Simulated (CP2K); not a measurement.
# GaSiH4SeF (SMILES F[SiH2][GaH][SeH]) at GFN0-xTB

What is the energy change on altering one bond length of GaSiH4SeF at GFN0-xTB? 

Program for the calculation: CP2K 2026.2.

1 further run of the same task is left out (set aside as unsound or not needed).

## (1) The molecule

The species is GaSiH4SeF (8 atoms), meant as a singlet with charge 0. SMILES: `F[SiH2][GaH][SeH]`. The shape comes from GFN2-xTB, which is rough for such elements, and wasn't checked as a minimum. This is one conformer, not always the lowest.

Bond lengths: F1–Si2 1.627 Å, Si2–Ga3 2.411 Å, Ga3–Se4 2.371 Å, Si2–H5 1.469 Å, Si2–H6 1.465 Å, Ga3–H7 1.635 Å, Se4–H8 1.440 Å. Angles: F1–Si2–Ga3 98.4°, Si2–Ga3–Se4 130.7°, F1–Si2–H5 103.0°, F1–Si2–H6 102.7°, Ga3–Si2–H5 117.5°, Ga3–Si2–H6 119.4°, Si2–Ga3–H7 122.1°, Se4–Ga3–H7 107.1°, Ga3–Se4–H8 90.5°, H5–Si2–H6 111.9°.

## (2) Energy and gradient at GFN0-xTB

File molecule.xyz:

```xyz
8

F     -1.167480     1.944130    -0.739630
Si    -0.713740     1.314300     0.690270
Ga     0.571870    -0.549480    -0.137190
Se    -0.123400    -2.640230    -1.011960
H     -1.996080     1.016250     1.342430
H     -0.022440     2.436050     1.330750
H      2.202430    -0.500430    -0.246010
H      1.248860    -3.020580    -1.228650
```

File molecule.inp:

```
&GLOBAL
    PROJECT_NAME molecule
    RUN_TYPE ENERGY_FORCE
    PRINT_LEVEL MEDIUM
&END

&FORCE_EVAL
    METHOD QUICKSTEP
    &DFT
        &QS
            METHOD XTB
            EPS_DEFAULT 1.0E-10
            &XTB
                GFN_TYPE 0
                CHECK_ATOMIC_CHARGES F
            &END
        &END
        &POISSON
            PERIODIC NONE
            POISSON_SOLVER ANALYTIC
        &END
        &SCF
            SCF_GUESS ATOMIC
            EPS_SCF 1.0E-06
            MAX_SCF 150
            ADDED_MOS 2
            &DIAGONALIZATION
                ALGORITHM STANDARD
            &END
            &MIXING
                METHOD DIRECT_P_MIXING
                ALPHA 0.4
            &END
            &SMEAR ON
                METHOD FERMI_DIRAC
                ELECTRONIC_TEMPERATURE [K] 300
            &END
        &END
        &PRINT
            &MOMENTS
                PERIODIC F
                REFERENCE COM
                MAX_MOMENT 1
            &END
            &MO ON
                ENERGIES T
                OCCUPATION_NUMBERS T
                NDIGITS 6
                &EACH
                    QS_SCF 0
                &END
                ADD_LAST NUMERIC
            &END
            &HIRSHFELD OFF
            &END
        &END
    &END
    &SUBSYS
        &CELL
            ABC 14.2 15.5 12.6
            PERIODIC NONE
        &END
        &TOPOLOGY
            COORD_FILE_NAME molecule.xyz
            COORD_FILE_FORMAT XYZ
            &CENTER_COORDINATES
            &END
        &END
    &END
    &PRINT
        &FORCES ON
        &END
    &END
&END
```

Launch:

```
$ OMP_NUM_THREADS=1 cp2k.psmp -i molecule.inp > molecule.out 2>&1
```

What it wrote:

```text
CP2K| version string:                                       CP2K version 2026.2
[...]
 GLOBAL| Method name                                                        CP2K
[...]
 GLOBAL| Run type                                                   ENERGY_FORCE
[...]
                             - Atoms:                                          8
[...]
                             - Spherical basis functions:                     39
[...]
 Number of electrons:                                                         24
[...]
  Fermi energy:                                                -0.28266028652881
[...]
 TB_DIPOLE| Moment [Debye]          0.54776675       3.29577059       3.40527543
 TB_DIPOLE| Derivative [a.u.]       0.00000000       0.00000000       0.00000000
[...]
 ENERGY| Total FORCE_EVAL ( QS ) energy [hartree]            -12.442637170408938
 FORCES| Atomic forces [hartree/bohr]
 FORCES|   Atom     x               y               z               |f|
 FORCES|      1 -8.02403611E-03  1.06617023E-02 -8.28525509E-03   1.57067662E-02
 FORCES|      2  1.48394378E-02 -2.29997024E-02 -2.15694178E-03   2.74562857E-02
 FORCES|      3 -8.08882416E-03  1.60576780E-02  1.37702398E-02   2.26472427E-02
 FORCES|      4 -7.46473763E-03 -5.45868619E-03 -2.88425361E-03   9.68702647E-03
 FORCES|      5  3.27976428E-03  6.07419815E-03  9.24182447E-04   6.96468593E-03
 FORCES|      6 -5.82451522E-03 -1.80176874E-03  9.24477132E-04   6.16652301E-03
 FORCES|      7  5.23374705E-03 -2.37720360E-03 -2.03535656E-03   6.09802275E-03
 FORCES|      8  6.04916399E-03 -1.56217503E-04 -2.57092329E-04   6.05663977E-03
 FORCES| Sum     6.33174069E-17  2.54245409E-17  7.10152423E-18
 FORCES| Total atomic force                                       6.85998028E-17
[...]
```

It took 1.6 s on 1 thread of Intel Xeon Platinum 8259CL at 2.50GHz (Skylake/Cascade Lake), shared host; peak memory 0.19 GiB.

## (3) The distorted shape, same level

File molecule.xyz:

```xyz
8

F     -1.236996     1.735089    -0.827093
Si    -0.783256     1.105259     0.602807
Ga     0.502354    -0.758521    -0.224653
Se    -0.123400    -2.640230    -1.011960
H     -2.065596     0.807209     1.254967
H     -0.091956     2.227009     1.243287
H      2.132914    -0.709471    -0.333473
H      1.248860    -3.020580    -1.228650
```

File gas.inp:

```
&GLOBAL
   PROJECT_NAME gas
   RUN_TYPE ENERGY_FORCE
   PRINT_LEVEL MEDIUM
&END

&FORCE_EVAL
   METHOD Quickstep
   &DFT
      &QS
         METHOD XTB
         EPS_DEFAULT 1.0E-10
         &XTB
            GFN_TYPE 0
            CHECK_ATOMIC_CHARGES F
         &END
      &END
      &POISSON
         PERIODIC NONE
         POISSON_SOLVER ANALYTIC
      &END
      &SCF
         SCF_GUESS ATOMIC
         EPS_SCF 1.0E-06
         MAX_SCF 150
         ADDED_MOS 2
         &DIAGONALIZATION
            ALGORITHM STANDARD
         &END
         &MIXING
            METHOD DIRECT_P_MIXING
            ALPHA 0.4
         &END
         &SMEAR ON
            METHOD FERMI_DIRAC
            ELECTRONIC_TEMPERATURE [K] 300
         &END
      &END
      &PRINT
         &MOMENTS
            PERIODIC F
            REFERENCE COM
            MAX_MOMENT 1
         &END
         &MO ON
            ENERGIES T
            OCCUPATION_NUMBERS T
            NDIGITS 6
            &EACH
               QS_SCF 0
            &END
            ADD_LAST NUMERIC
         &END
         &HIRSHFELD OFF
         &END
      &END
   &END
   &SUBSYS
      &CELL
         ABC 14.2 15.2 12.5
         PERIODIC NONE
      &END
      &TOPOLOGY
         COORD_FILE_NAME molecule.xyz
         COORD_FILE_FORMAT XYZ
         &CENTER_COORDINATES
         &END
      &END
   &END
   &PRINT
      &FORCES ON
      &END
   &END
&END
```

Launch:

```
$ OMP_NUM_THREADS=1 cp2k.psmp -i gas.inp > gas.out 2>&1
```

What it wrote:

```text
CP2K| version string:                                       CP2K version 2026.2
[...]
 GLOBAL| Method name                                                        CP2K
[...]
 GLOBAL| Run type                                                   ENERGY_FORCE
[...]
                             - Atoms:                                          8
[...]
                             - Spherical basis functions:                     39
[...]
 Number of electrons:                                                         24
[...]
  Fermi energy:                                                -0.27605807347217
[...]
 TB_DIPOLE| Moment [Debye]          0.60403174       1.10558794       2.47463508
 TB_DIPOLE| Derivative [a.u.]       0.00000000       0.00000000       0.00000000
[...]
 ENERGY| Total FORCE_EVAL ( QS ) energy [hartree]            -12.430548334397875
 FORCES| Atomic forces [hartree/bohr]
 FORCES|   Atom     x               y               z               |f|
 FORCES|      1 -8.82483148E-03  1.13832040E-02 -8.50244293E-03   1.67256247E-02
 FORCES|      2  1.82354640E-02 -2.42555587E-02 -1.39985661E-03   3.03780163E-02
 FORCES|      3  7.49395351E-03  5.71689015E-02  3.09435846E-02   6.54365957E-02
 FORCES|      4 -2.21263144E-02 -5.12244776E-02 -2.21670676E-02   6.00408176E-02
 FORCES|      5  3.02358158E-03  7.03938254E-03  8.27105851E-04   7.70578070E-03
 FORCES|      6 -7.34923105E-03 -4.03325835E-04  1.21175163E-03   7.45937067E-03
 FORCES|      7  5.11420751E-03  9.20162355E-04 -4.86318689E-04   5.21903468E-03
 FORCES|      8  4.43317030E-03 -6.28288302E-04 -4.26756234E-04   4.49776233E-03
 FORCES| Sum     2.51534904E-17  5.48606299E-17 -2.69966341E-17
 FORCES| Total atomic force                                       6.61150894E-17
[...]
```

It took 1.5 s on 1 thread of Intel Xeon Platinum 8259CL at 2.50GHz (Skylake/Cascade Lake), shared host; peak memory 0.19 GiB.

## (4) Outcome

Level: GFN0-xTB.

| quantity | value |
| --- | --- |
| first shape: total energy | -12.44264 Eh |
| first shape: dipole moment (from atomic charges alone) | 4.77 D |
| first shape: HOMO energy | -10.27 eV |
| first shape: LUMO energy | -6.80 eV |
| first shape: HOMO–LUMO gap | 3.48 eV |
| first shape: dispersion energy | -5.66 kJ/mol |
| first shape: largest force on an atom | 1.412 eV/Å |
| distorted shape: total energy | -12.43055 Eh |
| distorted shape: dipole moment (from atomic charges alone) | 2.78 D |
| distorted shape: HOMO energy | -10.13 eV |
| distorted shape: LUMO energy | -6.62 eV |
| distorted shape: HOMO–LUMO gap | 3.52 eV |
| distorted shape: dispersion energy | -5.77 kJ/mol |
| distorted shape: largest force on an atom | 3.365 eV/Å |
| energy change with the Ga3–Se4 bond shortened from 2.371 to 2.134 Å | 0.329 eV |

**Reading.** With the Ga3–Se4 bond shortened from 2.371 to 2.134 Å the energy rises by 0.33 eV (7.6 kcal/mol). The first shape isn't relaxed at this level, so the change isn't measured from a minimum. The largest force (first shape) is 1.41 eV/Å: the shape isn't a stationary point for this species at this level. The dipole (first shape) comes from point charges on the atoms alone, without atomic dipoles, so it is partial. The dipole (distorted shape) comes from point charges on the atoms alone, without atomic dipoles, so it is partial.
